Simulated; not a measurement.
# interstitial B in W: molecular dynamics

The plan is to see whether the interstitial stays in its void or moves on. The start is relaxed first. Runs: 200 steps of 1 fs at constant energy, with velocities drawn for 2400 K; 300 steps of 1 fs under a Langevin thermostat at 1680 K. The host cell (bcc) has 16 atoms; the extra atom is the last.

All numbers below are computed with an electronic-structure code (DFT LDA, plane waves, PAW, scalar-relativistic, no spin polarisation).

## Step 1: The system as given

The cell holds 17 atoms (BW16): a = 6.320 Å, b = 6.320 Å, c = 6.320 Å, α = 90.00°, β = 90.00°, γ = 90.00°.

The coordinates stand in the first input below.

## Step 2: Preparing the start

The input, input.yaml:

```yaml
accuracy: low
crystal:
  lattice:
    - [6.32, 0.0, 0.0]
    - [0.0, 6.32, 0.0]
    - [0.0, 0.0, 6.32]
  atoms:
    - { symbol: W, position: [0.0, 0.0, 0.0] }
    - { symbol: W, position: [0.5, 0.0, 0.0] }
    - { symbol: W, position: [0.0, 0.5, 0.0] }
    - { symbol: W, position: [0.0, 0.0, 0.5] }
    - { symbol: W, position: [0.25, 0.25, 0.25] }
    - { symbol: W, position: [0.5, 0.5, 0.0] }
    - { symbol: W, position: [0.5, 0.0, 0.5] }
    - { symbol: W, position: [0.75, 0.25, 0.25] }
    - { symbol: W, position: [0.0, 0.5, 0.5] }
    - { symbol: W, position: [0.25, 0.75, 0.25] }
    - { symbol: W, position: [0.25, 0.25, 0.75] }
    - { symbol: W, position: [0.5, 0.5, 0.5] }
    - { symbol: W, position: [0.75, 0.75, 0.25] }
    - { symbol: W, position: [0.75, 0.25, 0.75] }
    - { symbol: W, position: [0.25, 0.75, 0.75] }
    - { symbol: W, position: [0.75, 0.75, 0.75] }
    - { symbol: B, position: [0.5065494, 0.3774415, 0.7368304] }
basis:
  ecutwfc: 420.0
kpoints:
  mp_grid: { grid: [2, 2, 2] }
hamiltonian:
  xc: lda
  pseudopotentials: { kind: paw, paw: { folder: soft_1 } }
scf:
  occupations: { method: fermi_dirac, width: 0.05 }
  lower_state_search: "off"
relax:
  f_tol: 0.08
  max_steps: 25
  adjacent_minimum: "off"
```

Command:

```sh
$ dft run input.yaml --threads 2 --pin off --max-ram 5120MiB --backend cpu --events-out ev --progress --plain --runs-dir out
```

Output, shortened:

```text
Warning: <dir> the record states the generating functional pbe (its physics header spells it `PBE`), which answers neither for hamiltonian.xc's functional nor for the lda family's — results may be inconsistent (PPs are generated against a specific XC)
[...]
Warning: RAYON_NUM_THREADS=2 ignored (pool sized by the plan → 2); use --threads N
[...]
Pseudopotentials: kind: paw
Pseudopotential: W, paw, valence charge 14, recommended cutoff 420 eV (normal), <dir>
Pseudopotential: B, paw, valence charge 3, recommended cutoff 420 eV (normal), <dir>
Functional definition: SPW92
[...]
Crystal: 17 atoms, lattice volume = 252.436 Å³
Basis set: ecut = 420 eV, 4945 PW (Γ)
Bands: 137, of which v1, the nominal top of the filled ones, is band 114 counted from 1 (113 counted from 0)
Symmetry: 1 space group operations
Space group: P1 (ITA 1), of the structure as read, at distance tolerance 6.3e-5 Å
k-points: 8
[...]
SCF iter   1: F=—  HF=-162242.672232 eV  |F-HF|=—  |Δ(HF+E_count)|=         —  Δρ=9.35e-2  dr2=4.56e1  ethr=3.10e-3  ⟨swp⟩=6.1  Hψ=3654  notcnv=0  defer=11
[...]
relax step   1: F+E_penalty+E_count = -162232.71307574 eV  Δ(F+E_penalty+E_count) = +0.000e0 eV  max|allowed force component| = 1.246e1 eV/Å  Δτ_max = 0.0000 Å  (7 SCF iters, dr2 threshold 1.00e-4 eV, accepted)
[...]
relax step   4: F+E_penalty+E_count = -162237.53151466 eV  Δ(F+E_penalty+E_count) = -3.928e-1 eV  max|allowed force component| = 2.411e0 eV/Å  Δτ_max = 0.2000 Å  (6 SCF iters, dr2 threshold 6.24e-5 eV, accepted)
[...]
relax step   5: F+E_penalty+E_count = -162238.01002535 eV  Δ(F+E_penalty+E_count) = -4.785e-1 eV  max|allowed force component| = 2.222e0 eV/Å  Δτ_max = 0.1951 Å  (6 SCF iters, dr2 threshold 1.00e-4 eV, accepted)
```

## Step 3: The log goes on: start relaxed

The log, continued:

```text
SCF iter   1: F=—  HF=-162238.599922 eV  |F-HF|=—  |Δ(HF+E_count)|=         —  Δρ=1.12e-2  dr2=6.52e-1  ethr=2.77e-3  ⟨swp⟩=3.5  Hψ=2283  notcnv=0  defer=13
preconditioner: auto → Kerker (q_TF=auto, 2.680 Å⁻¹)  [metal: Δε(μ)=0.097 eV  Ē_g=5.422 eV  σ=0.050 eV  W_gap=0.43  n_scr=80 (ndim 8)  ℏωp=23.3 eV  f_vac=0.000  D(μ)=7.34/eV (n_scr^D=56)]
SCF iter   2: F=—  HF=-162238.503638 eV  |F-HF|=—  |Δ(HF+E_count)|=   9.63e-2  Δρ=6.53e-3  dr2=2.28e-1  ethr=2.87e-4  ⟨swp⟩=1.5  Hψ=1333  notcnv=0  defer=44
SCF iter   3: F=—  HF=-162238.449482 eV  |F-HF|=—  |Δ(HF+E_count)|=   5.42e-2  Δρ=6.90e-4  dr2=1.34e-3  ethr=1.01e-4  ⟨swp⟩=2.4  Hψ=1512  notcnv=0  defer=48
SCF iter   4: F=—  HF=-162238.448853 eV  |F-HF|=—  |Δ(HF+E_count)|=   6.29e-4  Δρ=1.51e-4  dr2=1.28e-4  ethr=5.90e-7  ⟨swp⟩=2.0  Hψ=1489  notcnv=0  defer=74
iter 5 did not close the SCF: its close was put off for the readings that it lacked (scf_convergence_deferred on its scf_iter line)
SCF iter   5: F=-162238.448823 eV  HF=-162238.448826 eV  |F-HF|=2.84e-6  |Δ(HF+E_count)|=   2.75e-5  Δρ=3.28e-5  dr2=4.16e-6  ethr=5.62e-8  ⟨swp⟩=2.0  Hψ=1409  notcnv=0  defer=74
SCF iter   6: F=-162238.448825 eV  HF=-162238.448825 eV  |F-HF|=8.16e-8  |Δ(HF+E_count)|=   1.06e-6  Δρ=5.43e-6  dr2=1.20e-7  ethr=1.83e-9  ⟨swp⟩=1.0  Hψ=2537  notcnv=0
SCF 6 converged in 6 iterations: F = -162238.448825 eV  dr2 = 1.20e-7
relax step   6: F+E_penalty+E_count = -162238.44882466 eV  Δ(F+E_penalty+E_count) = -4.388e-1 eV  max|allowed force component| = 1.453e0 eV/Å  Δτ_max = 0.1947 Å  (6 SCF iters, dr2 threshold 1.00e-4 eV, accepted)
SCF iter   1: F=—  HF=-162238.787183 eV  |F-HF|=—  |Δ(HF+E_count)|=         —  Δρ=1.06e-2  dr2=3.75e-1  ethr=3.06e-3  ⟨swp⟩=4.1  Hψ=2242  notcnv=0  defer=43
preconditioner: auto → Kerker (q_TF=auto, 2.680 Å⁻¹)  [metal: Δε(μ)=0.178 eV  Ē_g=5.422 eV  σ=0.050 eV  W_gap=0.49  n_scr=80 (ndim 8)  ℏωp=23.3 eV  f_vac=0.000  D(μ)=7.86/eV (n_scr^D=56)]
SCF iter   2: F=—  HF=-162238.723065 eV  |F-HF|=—  |Δ(HF+E_count)|=   6.41e-2  Δρ=6.08e-3  dr2=1.27e-1  ethr=1.65e-4  ⟨swp⟩=1.6  Hψ=1366  notcnv=0  defer=52
SCF iter   3: F=—  HF=-162238.688903 eV  |F-HF|=—  |Δ(HF+E_count)|=   3.42e-2  Δρ=6.17e-4  dr2=1.27e-3  ethr=5.59e-5  ⟨swp⟩=2.1  Hψ=1491  notcnv=0  defer=52
SCF iter   4: F=—  HF=-162238.688341 eV  |F-HF|=—  |Δ(HF+E_count)|=   5.61e-4  Δρ=1.75e-4  dr2=1.07e-4  ethr=5.61e-7  ⟨swp⟩=2.0  Hψ=1471  notcnv=0  defer=56
iter 5 did not close the SCF: its close was put off for the readings that it lacked (scf_convergence_deferred on its scf_iter line)
SCF iter   5: F=-162238.688310 eV  HF=-162238.688312 eV  |F-HF|=2.11e-6  |Δ(HF+E_count)|=   2.92e-5  Δρ=2.92e-5  dr2=3.15e-6  ethr=4.73e-8  ⟨swp⟩=2.0  Hψ=1423  notcnv=0  defer=64
SCF iter   6: F=-162238.688311 eV  HF=-162238.688311 eV  |F-HF|=6.28e-8  |Δ(HF+E_count)|=   7.93e-7  Δρ=5.07e-6  dr2=9.31e-8  ethr=1.39e-9  ⟨swp⟩=1.0  Hψ=2540  notcnv=0
SCF 7 converged in 6 iterations: F = -162238.688311 eV  dr2 = 9.31e-8
relax step   7: F+E_penalty+E_count = -162238.68831119 eV  Δ(F+E_penalty+E_count) = -2.395e-1 eV  max|allowed force component| = 3.408e-1 eV/Å  Δτ_max = 0.1549 Å  (6 SCF iters, dr2 threshold 1.00e-4 eV, accepted)
SCF iter   1: F=—  HF=-162238.701485 eV  |F-HF|=—  |Δ(HF+E_count)|=         —  Δρ=1.80e-3  dr2=1.35e-2  ethr=4.56e-5  ⟨swp⟩=2.8  Hψ=1973  notcnv=0  defer=85
preconditioner: auto → Resta (q_TF=auto, 2.680 Å⁻¹)  ε∞=19.4  [insulator: Δε(μ)=0.197 eV  Ē_g=5.417 eV  σ=0.050 eV  W_gap=0.53  n_scr=80 (ndim 8)  ℏωp=23.3 eV  f_vac=0.000  D(μ)=7.73/eV (n_scr^D=56)  ε∞_Penn≈19.4]
SCF iter   2: F=—  HF=-162238.699948 eV  |F-HF|=—  |Δ(HF+E_count)|=   1.54e-3  Δρ=9.90e-4  dr2=3.73e-3  ethr=5.96e-6  ⟨swp⟩=1.0  Hψ=1264  notcnv=0  defer=85
SCF iter   3: F=—  HF=-162238.699059 eV  |F-HF|=—  |Δ(HF+E_count)|=   8.89e-4  Δρ=9.40e-5  dr2=1.81e-5  ethr=1.64e-6  ⟨swp⟩=2.0  Hψ=1402  notcnv=0  defer=85
iter 4 did not close the SCF: its close was put off for the readings that it lacked (scf_convergence_deferred on its scf_iter line)
SCF iter   4: F=-162238.699054 eV  HF=-162238.699054 eV  |F-HF|=2.33e-7  |Δ(HF+E_count)|=   4.63e-6  Δρ=1.25e-5  dr2=4.00e-7  ethr=7.97e-9  ⟨swp⟩=2.0  Hψ=1610  notcnv=0  defer=85
iter 5 did not close the SCF: its close was put off for the readings that it lacked (scf_convergence_deferred on its scf_iter line)
SCF iter   5: F=-162238.699054 eV  HF=-162238.699054 eV  |F-HF|=7.77e-9  |Δ(HF+E_count)|=   7.56e-8  Δρ=2.39e-6  dr2=1.40e-8  ethr=1.76e-10  ⟨swp⟩=2.0  Hψ=1417  notcnv=0  defer=85
SCF iter   6: F=-162238.699054 eV  HF=-162238.699054 eV  |F-HF|=1.46e-10  |Δ(HF+E_count)|=   3.00e-9  Δρ=3.96e-7  dr2=3.04e-10  ethr=6.18e-12  ⟨swp⟩=1.0  Hψ=2538  notcnv=0
SCF 8 converged in 6 iterations: F = -162238.699054 eV  dr2 = 3.04e-10
relax step   8: F+E_penalty+E_count = -162238.69905421 eV  Δ(F+E_penalty+E_count) = -1.074e-2 eV  max|allowed force component| = 2.570e-2 eV/Å  Δτ_max = 0.0190 Å  (6 SCF iters, dr2 threshold 7.26e-6 eV, accepted)
iter 1 solved again at ethr=1.00e-12 eV; its pass at ethr=3.10e-3 eV (dr2=3.03e-10 eV) is discarded
SCF iter   1: F=—  HF=-162238.699054 eV  |F-HF|=—  |Δ(HF+E_count)|=         —  Δρ=3.96e-7  dr2=3.03e-10  ethr=1.00e-12  ⟨swp⟩=2.2  Hψ=3456  notcnv=0  defer=85
preconditioner: auto → Resta (q_TF=auto, 2.680 Å⁻¹)  ε∞=19.4  [insulator: Δε(μ)=0.197 eV  Ē_g=5.416 eV  σ=0.050 eV  W_gap=0.53  n_scr=80 (ndim 8)  ℏωp=23.3 eV  f_vac=0.000  D(μ)=7.71/eV (n_scr^D=56)  ε∞_Penn≈19.4]
iter 2 did not close the SCF: its close was put off for the readings that it lacked (scf_convergence_deferred on its scf_iter line)
SCF iter   2: F=-162238.699054 eV  HF=-162238.699054 eV  |F-HF|=5.82e-11  |Δ(HF+E_count)|=  2.91e-11  Δρ=2.48e-7  dr2=1.24e-10  ethr=1.00e-12  ⟨swp⟩=1.0  Hψ=1011  notcnv=0  defer=85
iter 3 did not close the SCF: its close was put off for the readings that it lacked (scf_convergence_deferred on its scf_iter line)
SCF iter   3: F=-162238.699054 eV  HF=-162238.699054 eV  |F-HF|=0.00e0  |Δ(HF+E_count)|=  5.82e-11  Δρ=1.42e-8  dr2=5.20e-13  ethr=1.00e-12  ⟨swp⟩=1.0  Hψ=1011  notcnv=0  defer=85
iter 4 did not close the SCF: its close was put off for the readings that it lacked (scf_convergence_deferred on its scf_iter line)
SCF iter   4: F=-162238.699054 eV  HF=-162238.699054 eV  |F-HF|=5.82e-11  |Δ(HF+E_count)|=  2.91e-11  Δρ=3.55e-9  dr2=3.15e-14  ethr=1.00e-12  ⟨swp⟩=1.0  Hψ=1011  notcnv=0  defer=85
iter 5 did not close the SCF: its close was put off for the readings that it lacked (scf_convergence_deferred on its scf_iter line)
SCF iter   5: F=-162238.699054 eV  HF=-162238.699054 eV  |F-HF|=0.00e0  |Δ(HF+E_count)|=  2.91e-11  Δρ=7.19e-10  dr2=2.04e-15  ethr=1.00e-12  ⟨swp⟩=1.0  Hψ=1011  notcnv=0  defer=85
SCF iter   6: F=-162238.699054 eV  HF=-162238.699054 eV  |F-HF|=8.73e-11  |Δ(HF+E_count)|=  2.91e-11  Δρ=1.88e-10  dr2=7.30e-17  ethr=1.00e-12  ⟨swp⟩=1.0  Hψ=2139  notcnv=0
SCF 9 converged in 6 iterations: F = -162238.699054 eV  dr2 = 7.30e-17
relax step   9: F+E_penalty+E_count = -162238.69905421 eV  Δ(F+E_penalty+E_count) = -2.910e-11 eV  max|allowed force component| = 2.569e-2 eV/Å  Δτ_max = 0.0000 Å  (6 SCF iters, accepted)
SCF converged after 6 iterations
Free energy (F): -162238.699054 eV
Harris-Foulkes:  -162238.699054 eV  (|F-HF|=8.73e-11)
Internal energy: -162238.635985 eV  (E = F + TS)
E sigma→0 (E₀):  -162238.667520 eV
Entropy (-TS):   -0.063069 eV (-3.710 meV/atom)
Fermi energy:    22.367344 eV
--- Per-component energies (eV) ---
  E_band       = -1273.188887
  E_kinetic    = 6846.488348
  E_local      = -8693.052140  (includes V_loc(G=0)·N_el)
  E_nonlocal   = -301.821615
  E_hartree    = 3662.653336
  E_xc         = -4300.719142
  E_vxc        = -3760.465769  (∫ρ·V_xc dr)
  E_paw        = -133269.415116  (= ΣΔE_a)
  E_vpaw       = -2689.646728  (= ΣTr[D̂ρ^β])
  E_aug_tail   = 0.002343  (compensation charges beyond the density's cutoff)
  E_ewald      = -26187.349825
  E_core_change = 4.577824  (= ΣΔE_core)
  E_smearing   = -0.063069  (= −TS)
  E_closure    = 0.000000  (closes the sum)
  Σ components = -162238.699054   (vs F -162238.699054, Δ=0.00e0)
--- Forces (eV/Å), atoms counted from 1 ---
  atom   1  W     -0.00203275     0.01662949     0.01535476
  atom   2  W     -0.00201269     0.01072452     0.00012771
  atom   3  W      0.00561162    -0.00906239    -0.00434863
  atom   4  W     -0.00287774    -0.00274044     0.01143194
  atom   5  W      0.01255421     0.00817159     0.00156936
  atom   6  W     -0.00794496    -0.01539616    -0.01907412
  atom   7  W     -0.00119831     0.02569365    -0.00679660
  atom   8  W     -0.00940666     0.00225731     0.00180266
  atom   9  W      0.00636765     0.01067678    -0.00288022
  atom  10  W      0.00893899    -0.01006702     0.00899730
  atom  11  W      0.02549686     0.01971999    -0.00270578
  atom  12  W     -0.00777389    -0.01233671     0.01350632
  atom  13  W     -0.00185562     0.00335868     0.00893066
  atom  14  W     -0.01832053     0.00134807    -0.00287010
  atom  15  W      0.01158520    -0.02032429    -0.01596252
  atom  16  W     -0.00547453    -0.00373960    -0.01701055
  atom  17  B     -0.01165696    -0.02491280     0.00992758
  max |Σ_I F_I| component: 6.77e-7 eV/Å
--- Relaxed structure (9 steps of the walk, 9 accepted, 0 SCFs on fresh bases) ---
  F+E_penalty+E_count = -162238.69905421 eV   max|allowed force component| = 2.569e-2 eV/Å
  atoms:
    - { symbol: W, position: [0.0003892142707475411, -0.007299869506661243, -0.004315246481163529] }
    - { symbol: W, position: [0.5004047607515114, -0.007255800584262398, 0.0014452767940866433] }
    - { symbol: W, position: [0.0003499517037610578, 0.49282613886774196, 0.001487006040902805] }
    - { symbol: W, position: [0.0003930335511368774, -0.007237450931909825, 0.5024978513948226] }
    - { symbol: W, position: [0.23973503577952224, 0.23211441702789357, 0.24920692864234456] }
    - { symbol: W, position: [0.5004201192890195, 0.4928791172874168, 0.052347534880724] }
    - { symbol: W, position: [0.5003990963734969, -0.007438771799653636, 0.4971018628655584] }
    - { symbol: W, position: [0.7610087852466164, 0.23211163019951295, 0.24920660762102811] }
    - { symbol: W, position: [0.0003411561368388573, 0.49268232726305417, 0.49706857874183047] }
    - { symbol: W, position: [0.2396949854098636, 0.7534128790882257, 0.2491800555891878] }
    - { symbol: W, position: [0.252386123427232, 0.2448300177192815, 0.7492332590844654] }
    - { symbol: W, position: [0.5004182706716035, 0.49288834872976733, 0.4460410263480339] }
    - { symbol: W, position: [0.7610340629450898, 0.7533448517593008, 0.24918489327338508] }
    - { symbol: W, position: [0.748356665728077, 0.24493464684559813, 0.7492341182019341] }
    - { symbol: W, position: [0.2523881322914458, 0.740822607216214, 0.7493614508887221] }
    - { symbol: W, position: [0.7483669578343803, 0.74073906646752, 0.7493740987149654] }
    - { symbol: B, position: [0.5004630485896568, 0.49308734435096013, 0.7491750973991718] }
```

Wall time 59 s (2 threads of Arm Neoverse V1, shared host); peak memory 0.71 GiB.

The steps of the relaxation:

```
step  energy from step 1 (eV/cell)  largest force component (eV/Å)
   1                        0.0000                         12.4568
   2                       -2.5044                          3.0895
   3                       -4.4256                          0.9990
   4                       -4.8184                          2.4109
   5                       -5.2969                          2.2218
   6                       -5.7357                          1.4533
   7                       -5.9752                          0.3408
   8                       -5.9860                          0.0257
   9                       -5.9860                          0.0257
```

Step 1 is the start. Step 9 solves the same geometry again.

The atom that moved most is B17, by 0.74 Å.

## Step 4: Run 1

200 steps of 1 fs at constant energy, with velocities drawn for 2400 K, from the relaxed start.

The input, input.yaml:

```yaml
accuracy: low
crystal:
  lattice:
    - [6.32, 0.0, 0.0]
    - [0.0, 6.32, 0.0]
    - [0.0, 0.0, 6.32]
  atoms:
    - { symbol: W, position: [0.00038921, -0.00729987, -0.00431525] }
    - { symbol: W, position: [0.50040476, -0.0072558, 0.00144528] }
    - { symbol: W, position: [0.00034995, 0.49282614, 0.00148701] }
    - { symbol: W, position: [0.00039303, -0.00723745, 0.50249785] }
    - { symbol: W, position: [0.23973504, 0.23211442, 0.24920693] }
    - { symbol: W, position: [0.50042012, 0.49287912, 0.05234753] }
    - { symbol: W, position: [0.5003991, -0.00743877, 0.49710186] }
    - { symbol: W, position: [0.76100879, 0.23211163, 0.24920661] }
    - { symbol: W, position: [0.00034116, 0.49268233, 0.49706858] }
    - { symbol: W, position: [0.23969499, 0.75341288, 0.24918006] }
    - { symbol: W, position: [0.25238612, 0.24483002, 0.74923326] }
    - { symbol: W, position: [0.50041827, 0.49288835, 0.44604103] }
    - { symbol: W, position: [0.76103406, 0.75334485, 0.24918489] }
    - { symbol: W, position: [0.74835667, 0.24493465, 0.74923412] }
    - { symbol: W, position: [0.25238813, 0.74082261, 0.74936145] }
    - { symbol: W, position: [0.74836696, 0.74073907, 0.7493741] }
    - { symbol: B, position: [0.50046305, 0.49308734, 0.7491751] }
basis:
  ecutwfc: 250.0
kpoints:
  mp_grid: { grid: [2, 2, 2] }
hamiltonian:
  xc: lda
  pseudopotentials: { kind: paw, paw: { folder: soft_1 } }
scf:
  occupations: { method: fermi_dirac, width: 0.05 }
  lower_state_search: "off"
  max_iter: 95
md:
  timestep: 1
  n_steps: 200
  ensemble: nve
  temperature: 2400.0
  initial_velocities: maxwell_boltzmann
  seed: 59398
```

Command:

```sh
$ dft run input.yaml --threads 2 --pin off --max-ram 5120MiB --backend cpu --events-out ev --progress --plain --runs-dir out
```

Output, shortened:

```text
Warning: md: disabling space-group detection — thermal motion breaks the input geometry's symmetry, so no spatial operation reduces the k-mesh or symmetrises the density; time reversal is kept, so that k and −k are solved as one point where they differ and the mesh holds both, and exact [...]
Warning: basis.ecutwfc = 250 eV is below the records' recommended 420 eV, and the density's cutoff is lower with it unless basis.ecutrho_ratio is high enough to keep the records' density cutoff: compare with a run at a higher cutoff
Warning: <dir> the record states the generating functional pbe (its physics header spells it `PBE`), which answers neither for hamiltonian.xc's functional nor for the lda family's — results may be inconsistent (PPs are generated against a specific XC)
[...]
Warning: RAYON_NUM_THREADS=2 ignored (pool sized by the plan → 2); use --threads N
[...]
md step     0: t =     0.00 fs  T =  2400.0 K  F+E_penalty+E_count = -162233.68178675 eV  E_kin = 4.963584 eV  conserved = -162228.71820279 eV  (8 SCF iters)
[...]
md step     9: t =     9.00 fs  T =  2115.9 K  F+E_penalty+E_count = -162233.09352165 eV  E_kin = 4.376036 eV  conserved = -162228.71748547 eV  (3 SCF iters)
[...]
md step    18: t =    18.00 fs  T =  1651.1 K  F+E_penalty+E_count = -162232.13167041 eV  E_kin = 3.414714 eV  conserved = -162228.71695598 eV  (3 SCF iters)
[...]
md step    27: t =    27.00 fs  T =  1290.6 K  F+E_penalty+E_count = -162231.38656849 eV  E_kin = 2.669235 eV  conserved = -162228.71733326 eV  (2 SCF iters)
[...]
md step    35: t =    35.00 fs  T =   920.4 K  F+E_penalty+E_count = -162230.62063539 eV  E_kin = 1.903510 eV  conserved = -162228.71712589 eV  (3 SCF iters)
md step    36: t =    36.00 fs  T =   871.5 K  F+E_penalty+E_count = -162230.51948851 eV  E_kin = 1.802450 eV  conserved = -162228.71703897 eV  (2 SCF iters)
```

## Step 5: The log goes on: dynamics from the start

The log, continued, shortened:

```text
md step    37: t =    37.00 fs  T =   823.7 K  F+E_penalty+E_count = -162230.42051942 eV  E_kin = 1.703577 eV  conserved = -162228.71694270 eV  (3 SCF iters)
[...]
md step    57: t =    57.00 fs  T =   674.9 K  F+E_penalty+E_count = -162230.11309152 eV  E_kin = 1.395890 eV  conserved = -162228.71720173 eV  (2 SCF iters)
[...]
  atom   4  W     -0.78553495     1.77799992     1.08197020
  atom   5  W     -0.62048779     1.03767044    -1.14201310
  atom   6  W      0.93154105    -0.49106454     2.71297129
  atom   7  W     -1.44147718    -1.00926622    -0.05523179
  atom   8  W      1.50418036     3.19937348     1.89052219
[...]
--- MD trajectory: 200 steps, t = 0.0 → 200.0 fs ---
  final state: T = 1009.3 K   F+E_penalty+E_count = -162230.80471581 eV   E_kin = 2.087369 eV
  conserved energy: peak-to-peak 1.752e-3 eV (1.030e-4 eV/atom) over 200.0 fs
```

Wall time 8.6 min (2 threads of Arm Neoverse V1, shared host); peak memory 0.57 GiB.

(Part 1 of 3 ends here.)
